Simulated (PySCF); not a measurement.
# NiCl₃: ligand-field states

Aim: compute the ligand-field states of NiCl₃.

Computed with PySCF 2.14.0 and routines of our own; the level stands in each step. Atoms count from 0.

### Step 1. The system as given

4 atoms, charge 0, states of the metal's open shell are computed; geometry from: model geometry, bond lengths from ionic radii.

### Step 2. Ligand-field states: state-averaged CASSCF

What the job is given:

```
{"job": {"kind": "lf", "basis": {"metal": "x2c-TZVPall", "ligand": "x2c-SVPall"}, "nevpt": true}, "charge": 0, "metal": "Ni", "open_shell": "d7"}
Ni     0.000000     0.000000     0.000000
Cl     2.130000     0.000000     0.000000
Cl    -1.065000     1.844634     0.000000
Cl    -1.065000    -1.844634     0.000000
```

Level: state-averaged CASSCF of the metal d shell, SC-NEVPT2 on the averaged canonical orbitals, state-interaction spin-orbit coupling.

On the command line:

```sh
$ OMP_NUM_THREADS=1 python lf_run.py task.json out
```

One launch serves the whole session: the jobs run in the order shown.

The program printed:

```text
basis functions 102, electrons 79, active (7e, 5o)
stage 1: DIIS on the effective Fock matrix, level shift 0.30
cycle   1  E = -2894.3082300062  dE = -2.894e+03  max|g| = 3.631e+00
cycle   2  E = -2898.6320744697  dE = -4.324e+00  max|g| = 2.256e+00
cycle   3  E = -2900.0022467816  dE = -1.370e+00  max|g| = 2.175e+00
cycle   4  E = -2900.8322774328  dE = -8.300e-01  max|g| = 3.526e-01
cycle   5  E = -2901.0303980139  dE = -1.981e-01  max|g| = 4.890e-01
cycle   6  E = -2900.7951515260  dE =  2.352e-01  max|g| = 4.646e-01
cycle   7  E = -2900.3148024981  dE =  4.803e-01  max|g| = 9.494e-01
cycle   8  E = -2900.2698926408  dE =  4.491e-02  max|g| = 9.518e-01
cycle   9  E = -2900.2996835345  dE = -2.979e-02  max|g| = 9.428e-01
cycle  10  E = -2900.2734504243  dE =  2.623e-02  max|g| = 9.605e-01
cycle  11  E = -2900.2984179131  dE = -2.497e-02  max|g| = 9.413e-01
cycle  12  E = -2900.3679066188  dE = -6.949e-02  max|g| = 8.859e-01
cycle  13  E = -2900.4617185908  dE = -9.381e-02  max|g| = 8.186e-01
cycle  14  E = -2900.6393915801  dE = -1.777e-01  max|g| = 6.733e-01
cycle  15  E = -2900.8172039258  dE = -1.778e-01  max|g| = 5.093e-01
stage 2: quasi-Newton rotations from the point of smallest gradient
cycle  17  E = -2900.9874639594  dE = -1.552e-01  max|g| = 3.494e-01
cycle  18  E = -2901.1648656296  dE = -1.774e-01  max|g| = 1.081e-01
cycle  20  E = -2901.2453693975  dE = -8.050e-02  max|g| = 7.453e-02
cycle  21  E = -2901.2586296168  dE = -1.326e-02  max|g| = 8.224e-02
cycle  24  E = -2901.2678614179  dE = -9.232e-03  max|g| = 2.727e-02
cycle  25  E = -2901.2699952354  dE = -2.134e-03  max|g| = 1.795e-02
cycle  26  E = -2901.2701681328  dE = -1.729e-04  max|g| = 2.780e-03
cycle  27  E = -2901.2701896027  dE = -2.147e-05  max|g| = 1.273e-03
cycle  28  E = -2901.2701924954  dE = -2.893e-06  max|g| = 1.971e-04
cycle  29  E = -2901.2701925982  dE = -1.028e-07  max|g| = 6.551e-05
cycle  30  E = -2901.2701926186  dE = -2.042e-08  max|g| = 2.134e-05
cycle  31  E = -2901.2701926199  dE = -1.323e-09  max|g| = 8.900e-06
converged average energy = -2901.2701926199

 mult deg   label        CASSCF/cm-1   NEVPT2/cm-1
   4   2   4E''                0.0           0.0
   4   1   4A2'            -1686.6         167.8
   4   2   4E'              3831.5        7400.5
   2   2   2E''            17402.3       11765.4
   4   1   4A1''            5739.5       13466.2
   4   1   4A2''            6036.2       13520.7
   2   2   2E'             15097.9       14702.8
   2   1   2A2''           16576.7       14936.1
   2   1   2A1''           16977.2       15014.2
   2   2   2E'             18311.1       15104.5
   2   2   2E''            19104.6       15980.5
   2   2   2E''            21102.3       18731.4
   2   1   2A1'            18689.0       18825.7
   4   2   4E''            18122.6       19557.0
   2   1   2A2'            22491.7       20271.7
   2   2   2E'             27606.5       24183.8
   2   2   2E'             24844.2       26459.7
   2   1   2A1'            26091.6       27230.8
   2   1   2A2'            30057.8       32342.1
   2   1   2A1''           27319.4       32763.2
   2   1   2A2''           27773.8       32951.8
   2   2   2E''            29733.2       33339.4
   2   2   2E''            31294.4       35126.6
   2   2   2E'             29888.6       36557.4
   4   1   4A2'            29494.0       38808.2
   2   1   2A1''           40496.6       39277.7
   2   1   2A2''           41265.6       39736.6
   2   2   2E'             45432.3       45615.5
   2   2   2E''            47464.5       49717.5
   2   1   2A2'            48981.1       54169.9
   2   2   2E'             63970.4       58710.0
   2   1   2A1'            75289.7       71039.7
   2   2   2E''            73335.2       72389.4

spin-orbit levels / cm-1
      0.00  x2  4E'' 0.51 4A2' 0.49
    153.24  x2  4E'' 0.63 4A2' 0.36
    453.27  x2  4E'' 0.99
    984.88  x2  4E'' 0.98
   1419.70  x2  4A2' 0.63 4E'' 0.36
   1872.28  x2  4E'' 0.50 4A2' 0.49
   7563.03  x2  4E' 0.98
   7974.14  x2  4E' 0.98
   8366.15  x2  4E' 0.98
   8736.65  x2  4E' 0.99
  12266.08  x2  2E'' 1.00
  12494.66  x2  2E'' 0.75 2E' 0.14 4A1'' 0.06
  13287.16  x2  4A1'' 0.41 4A2'' 0.39 2E'' 0.18
  13839.27  x2  4A1'' 0.45 4A2'' 0.38 2E' 0.11
  14560.41  x2  4A2'' 0.50 4A1'' 0.42
  15093.46  x2  4A2'' 0.46 4A1'' 0.44 2E' 0.08
  15173.53  x2  2E' 0.48 2A2'' 0.28 4A1'' 0.10
  15307.07  x2  2A1'' 0.39 2E' 0.31 2A2'' 0.21
  15532.26  x2  2E' 0.75 2E'' 0.16 4A2'' 0.05
  16015.90  x2  2E' 0.83 2E'' 0.07 4A1'' 0.05
  16558.21  x2  2A2'' 0.45 2E' 0.33 2E' 0.12
  16607.07  x2  2E'' 0.77 2E' 0.16 2E'' 0.04
  16637.09  x2  2E' 0.54 2A1'' 0.38 2E' 0.06
  16920.34  x2  2E'' 0.92 2A1' 0.05
  19249.45  x2  2E'' 0.80 4E'' 0.15 2E'' 0.04
  19369.69  x2  2E'' 0.35 2A1' 0.30 4E'' 0.24
  19679.89  x2  2E'' 0.42 2A1' 0.23 2A2' 0.19
  19974.64  x2  4E'' 0.50 2A1' 0.35 2A2' 0.12
  20097.65  x2  4E'' 1.00
  20480.48  x2  4E'' 0.84 2E'' 0.15
```

Wall time 11 s (1 thread of Arm Neoverse N1, shared host); peak memory 0.26 GiB.

Key values:

```
             quantity     value
spin-orbit constant ζ  613 cm⁻¹
```

Powder susceptibility:

```
T (K)  χT (cm³ K/mol)  μ(eff)
    2           2.417    4.40
    5           2.474    4.45
   10           2.570    4.53
   20           2.760    4.70
   30           2.948    4.86
   50           3.290    5.13
   75           3.598    5.36
  100           3.789    5.50
  150           3.986    5.65
  200           4.070    5.71
  250           4.104    5.73
  300           4.113    5.74
```

Orbitals, density, ELF and potential are computed afterwards from the orbital file.

The spin density lies nearest to Ni0 86 %.

### Step 3. Ligand-field states: state-averaged CASSCF (x2c False)

What the job is given:

```
{"job": {"kind": "lf", "basis": {"metal": "x2c-TZVPall", "ligand": "x2c-SVPall"}, "nevpt": true, "x2c": false}, "charge": 0, "metal": "Ni", "open_shell": "d7"}
Ni     0.000000     0.000000     0.000000
Cl     2.130000     0.000000     0.000000
Cl    -1.065000     1.844634     0.000000
Cl    -1.065000    -1.844634     0.000000
```

With the program's defaults for keys left out, this is: state-averaged CASSCF of the metal d shell, SC-NEVPT2 on the averaged canonical orbitals, state-interaction spin-orbit coupling.

The program printed:

```text
basis functions 102, electrons 79, active (7e, 5o)
stage 1: DIIS on the effective Fock matrix, level shift 0.30
cycle   1  E = -2872.4867395795  dE = -2.872e+03  max|g| = 3.768e+00
cycle   2  E = -2877.0042031854  dE = -4.517e+00  max|g| = 2.333e+00
cycle   3  E = -2878.4461843872  dE = -1.442e+00  max|g| = 2.285e+00
cycle   4  E = -2879.3377840083  dE = -8.916e-01  max|g| = 3.189e-01
cycle   5  E = -2879.5500727632  dE = -2.123e-01  max|g| = 5.165e-01
cycle   6  E = -2879.5917418325  dE = -4.167e-02  max|g| = 3.598e-01
cycle   7  E = -2879.2578408822  dE =  3.339e-01  max|g| = 6.781e-01
cycle   8  E = -2878.9450949089  dE =  3.127e-01  max|g| = 9.000e-01
cycle   9  E = -2878.8656340469  dE =  7.946e-02  max|g| = 9.553e-01
cycle  10  E = -2878.9337949176  dE = -6.816e-02  max|g| = 8.995e-01
cycle  11  E = -2879.0330562327  dE = -9.926e-02  max|g| = 8.224e-01
cycle  12  E = -2879.1670312575  dE = -1.340e-01  max|g| = 7.155e-01
cycle  13  E = -2879.2403222164  dE = -7.329e-02  max|g| = 6.626e-01
cycle  14  E = -2879.3763640944  dE = -1.360e-01  max|g| = 5.383e-01
cycle  15  E = -2879.5368640332  dE = -1.605e-01  max|g| = 3.470e-01
stage 2: quasi-Newton rotations from the point of smallest gradient
cycle  17  E = -2879.4708402562  dE = -1.331e-01  max|g| = 3.737e-01
cycle  18  E = -2879.6617251522  dE = -1.909e-01  max|g| = 1.021e-01
cycle  20  E = -2879.7490507063  dE = -8.733e-02  max|g| = 9.862e-02
cycle  21  E = -2879.7635336476  dE = -1.448e-02  max|g| = 8.647e-02
cycle  24  E = -2879.7745839039  dE = -1.105e-02  max|g| = 4.182e-02
cycle  25  E = -2879.7766399591  dE = -2.056e-03  max|g| = 1.729e-02
cycle  26  E = -2879.7767925438  dE = -1.526e-04  max|g| = 3.414e-03
cycle  27  E = -2879.7768119530  dE = -1.941e-05  max|g| = 1.145e-03
cycle  28  E = -2879.7768168332  dE = -4.880e-06  max|g| = 3.105e-04
cycle  29  E = -2879.7768170776  dE = -2.444e-07  max|g| = 1.027e-04
cycle  30  E = -2879.7768171234  dE = -4.579e-08  max|g| = 1.699e-05
cycle  31  E = -2879.7768171255  dE = -2.078e-09  max|g| = 1.031e-05
cycle  32  E = -2879.7768171259  dE = -4.311e-10  max|g| = 3.521e-06
converged average energy = -2879.7768171259

 mult deg   label        CASSCF/cm-1   NEVPT2/cm-1
   4   2   4E''                0.0           0.0
   4   1   4A2'            -1948.1         389.9
   4   2   4E'              4036.6        7861.2
   2   2   2E''            16848.5       10960.7
   2   2   2E'             17854.1       14118.9
   2   1   2A2''           16072.8       14382.3
   4   1   4A1''            5861.9       14397.8
   2   2   2E'             14459.8       14427.3
   2   1   2A1''           16528.8       14436.4
   4   1   4A2''            6219.0       14458.5
   2   2   2E''            18619.6       14917.4
   2   1   2A1'            18053.0       18432.4
   2   2   2E''            20520.7       18663.1
   4   2   4E''            17885.9       19879.0
   2   1   2A2'            22006.5       20145.1
   2   2   2E'             27123.5       23458.9
   2   2   2E'             24568.8       26487.4
   2   1   2A1'            25757.6       27293.5
   2   1   2A2'            29756.0       32208.3
   2   1   2A1''           26937.9       33152.3
   2   2   2E''            29387.5       33316.1
   2   1   2A2''           27463.9       33359.2
   2   2   2E''            31050.1       35467.1
   2   2   2E'             29520.1       37185.9
   2   1   2A1''           39706.8       38977.1
   2   1   2A2''           40590.5       39454.6
   4   1   4A2'            29644.3       39743.3
   2   2   2E'             44943.3       45406.7
   2   2   2E''            46997.7       49617.3
   2   1   2A2'            48553.4       54393.2
   2   2   2E'             63025.0       58256.1
   2   1   2A1'            74517.6       69719.5
   2   2   2E''            72659.2       71865.8

spin-orbit levels / cm-1
      0.00  x2  4E'' 0.57 4A2' 0.43
    124.55  x2  4E'' 0.70 4A2' 0.29
    352.60  x2  4E'' 0.99
    882.75  x2  4E'' 0.98
   1463.71  x2  4A2' 0.71 4E'' 0.29
   1881.90  x2  4A2' 0.55 4E'' 0.44
   7923.18  x2  4E' 0.98
   8326.81  x2  4E' 0.98
   8711.80  x2  4E' 0.98
   9073.69  x2  4E' 0.99
  11358.47  x2  2E'' 1.00
  11710.25  x2  2E'' 0.91 2E' 0.08
  13876.11  x2  4A1'' 0.39 4A2'' 0.37 2E' 0.17
  14173.65  x2  2E' 0.43 4A1'' 0.16 2A2'' 0.14
  14382.61  x2  2E' 0.79 2E'' 0.19
  14391.47  x2  2E' 0.44 2A1'' 0.26 2A2'' 0.26
  15145.24  x2  4A1'' 0.38 4A2'' 0.29 2A2'' 0.13
  15417.70  x2  2E'' 0.74 2E' 0.17 2E' 0.04
  15434.10  x2  4A2'' 0.48 4A1'' 0.38 2E' 0.11
  15733.67  x2  2E' 0.44 2A1'' 0.24 2A2'' 0.22
  15792.98  x2  2E' 0.70 4A2'' 0.10 4A1'' 0.10
  15848.84  x2  2E'' 0.94 2A1' 0.04
  15952.04  x2  4A2'' 0.50 4A1'' 0.48
  16069.84  x2  2E' 0.48 2A1'' 0.25 2A2'' 0.23
  19072.42  x2  2A1' 0.73 2A2' 0.11 2E'' 0.08
  19150.23  x2  2E'' 0.88 4E'' 0.09
  19403.64  x2  2E'' 0.78 4E'' 0.08 2A1' 0.08
  19927.73  x2  4E'' 0.52 2A2' 0.35 2A1' 0.11
  20321.17  x2  4E'' 0.99
  20645.17  x2  4E'' 0.90 2E'' 0.09
```

It took 11 s on 1 thread of Arm Neoverse N1, shared host; peak memory 0.26 GiB.

Warnings kept with the result: strongly covalent, metal-shell active space is small for this complex.

From this job:

```
             quantity     value
spin-orbit constant ζ  610 cm⁻¹
```

Powder susceptibility:

```
T (K)  χT (cm³ K/mol)  μ(eff)
    2           2.324    4.31
   20           2.730    4.67
  100           3.749    5.47
  300           3.957    5.62
```

### Step 4. Ligand-field states: state-averaged CASSCF (nevpt False)

What the job is given:

```
{"job": {"kind": "lf", "basis": {"metal": "x2c-TZVPall", "ligand": "x2c-SVPall"}, "nevpt": false}, "charge": 0, "metal": "Ni", "open_shell": "d7"}
Ni     0.000000     0.000000     0.000000
Cl     2.130000     0.000000     0.000000
Cl    -1.065000     1.844634     0.000000
Cl    -1.065000    -1.844634     0.000000
```

Level: state-averaged CASSCF of the metal d shell, state-interaction spin-orbit coupling.

The program printed:

```text
basis functions 102, electrons 79, active (7e, 5o)
stage 1: DIIS on the effective Fock matrix, level shift 0.30
cycle   1  E = -2894.3082300062  dE = -2.894e+03  max|g| = 3.631e+00
cycle   2  E = -2898.6320744697  dE = -4.324e+00  max|g| = 2.256e+00
cycle   3  E = -2900.0022467816  dE = -1.370e+00  max|g| = 2.175e+00
cycle   4  E = -2900.8322774328  dE = -8.300e-01  max|g| = 3.526e-01
cycle   5  E = -2901.0303980139  dE = -1.981e-01  max|g| = 4.890e-01
cycle   6  E = -2900.7951515260  dE =  2.352e-01  max|g| = 4.646e-01
cycle   7  E = -2900.3148024981  dE =  4.803e-01  max|g| = 9.494e-01
cycle   8  E = -2900.2698926408  dE =  4.491e-02  max|g| = 9.518e-01
cycle   9  E = -2900.2996835345  dE = -2.979e-02  max|g| = 9.428e-01
cycle  10  E = -2900.2734504243  dE =  2.623e-02  max|g| = 9.605e-01
cycle  11  E = -2900.2984179131  dE = -2.497e-02  max|g| = 9.413e-01
cycle  12  E = -2900.3679066188  dE = -6.949e-02  max|g| = 8.859e-01
cycle  13  E = -2900.4617185908  dE = -9.381e-02  max|g| = 8.186e-01
cycle  14  E = -2900.6393915801  dE = -1.777e-01  max|g| = 6.733e-01
cycle  15  E = -2900.8172039258  dE = -1.778e-01  max|g| = 5.093e-01
stage 2: quasi-Newton rotations from the point of smallest gradient
cycle  17  E = -2900.9874639594  dE = -1.552e-01  max|g| = 3.494e-01
cycle  18  E = -2901.1648656296  dE = -1.774e-01  max|g| = 1.081e-01
cycle  20  E = -2901.2453693975  dE = -8.050e-02  max|g| = 7.453e-02
cycle  21  E = -2901.2586296168  dE = -1.326e-02  max|g| = 8.224e-02
cycle  24  E = -2901.2678614179  dE = -9.232e-03  max|g| = 2.727e-02
cycle  25  E = -2901.2699952354  dE = -2.134e-03  max|g| = 1.795e-02
cycle  26  E = -2901.2701681328  dE = -1.729e-04  max|g| = 2.780e-03
cycle  27  E = -2901.2701896027  dE = -2.147e-05  max|g| = 1.273e-03
cycle  28  E = -2901.2701924954  dE = -2.893e-06  max|g| = 1.971e-04
cycle  29  E = -2901.2701925982  dE = -1.028e-07  max|g| = 6.551e-05
cycle  30  E = -2901.2701926186  dE = -2.042e-08  max|g| = 2.134e-05
cycle  31  E = -2901.2701926199  dE = -1.323e-09  max|g| = 8.900e-06
converged average energy = -2901.2701926199

 mult deg   label        CASSCF/cm-1   NEVPT2/cm-1
   4   1   4A2'                0.0
   4   2   4E''             1686.6
   4   2   4E'              5518.1
   4   1   4A1''            7426.1
   4   1   4A2''            7722.8
   2   2   2E'             16784.4
   2   1   2A2''           18263.3
   2   1   2A1''           18663.7
   2   2   2E''            19088.9
   4   2   4E''            19809.1
   2   2   2E'             19997.7
   2   1   2A1'            20375.6
   2   2   2E''            20791.1
   2   2   2E''            22788.9
   2   1   2A2'            24178.2
   2   2   2E'             26530.8
   2   1   2A1'            27778.2
   2   1   2A1''           29006.0
   2   2   2E'             29293.1
   2   1   2A2''           29460.4
   4   1   4A2'            31180.6
   2   2   2E''            31419.8
   2   2   2E'             31575.1
   2   1   2A2'            31744.4
   2   2   2E''            32980.9
   2   1   2A1''           42183.1
   2   1   2A2''           42952.2
   2   2   2E'             47118.9
   2   2   2E''            49151.1
   2   1   2A2'            50667.7
   2   2   2E'             65657.0
   2   2   2E''            75021.8
   2   1   2A1'            76976.3

spin-orbit levels / cm-1
      0.00  x2  4A2' 0.85 4E'' 0.15
    187.87  x2  4A2' 0.88 4E'' 0.11
   1718.06  x2  4E'' 0.98
   2094.85  x2  4E'' 0.86 4A2' 0.11
   2231.71  x2  4E'' 0.97
   2642.34  x2  4E'' 0.87 4A2' 0.13
   5265.84  x2  4E' 0.96
   5701.80  x2  4E' 0.94
   6115.91  x2  4E' 0.95
   6509.98  x2  4E' 0.98
   7047.41  x2  4A1'' 0.57 4A2'' 0.42
   7745.18  x2  4A1'' 0.68 4A2'' 0.28 4E' 0.04
   8411.06  x2  4A2'' 0.69 4A1'' 0.27 4E' 0.04
   8904.85  x2  4A2'' 0.56 4A1'' 0.41
  16935.17  x2  2E' 0.90 2E'' 0.10
  16986.83  x2  2E' 0.87 2A2'' 0.09 2A1'' 0.04
  18546.44  x2  2A2'' 0.59 2A1'' 0.30 2E' 0.08
  19197.49  x2  2E'' 1.00
  19343.55  x2  2A1'' 0.58 2A2'' 0.29 2E' 0.11
  19922.14  x2  4E'' 0.49 2E' 0.22 2E'' 0.21
  19950.52  x2  4E'' 0.98
  19992.12  x2  2E' 0.60 4E'' 0.32 2E'' 0.04
  20049.42  x2  4E'' 0.76 2A1' 0.15 2E'' 0.06
  20145.18  x2  2E'' 0.82 4E'' 0.09 2E' 0.09
  20230.89  x2  4E'' 0.80 2A1' 0.13 2E'' 0.05
  20560.79  x2  2A1' 0.46 4E'' 0.36 2E'' 0.15
  20881.26  x2  2E' 0.89 2A1'' 0.07
  21116.07  x2  2E'' 0.71 2E' 0.16 4E'' 0.08
  21777.93  x2  2E'' 0.68 2A1' 0.24 2E'' 0.05
  23162.14  x2  2E'' 0.92 2E'' 0.04
```

Run time: 6.1 s. Hardware: 1 thread of Arm Neoverse N1, shared host; peak memory 0.26 GiB.

Key values:

```
             quantity     value
spin-orbit constant ζ  613 cm⁻¹
```

Powder susceptibility:

```
T (K)  χT (cm³ K/mol)  μ(eff)
    2           2.082    4.08
   20           2.298    4.29
  100           3.048    4.94
  300           3.398    5.21
```

(Part 1 of 2 ends here.)
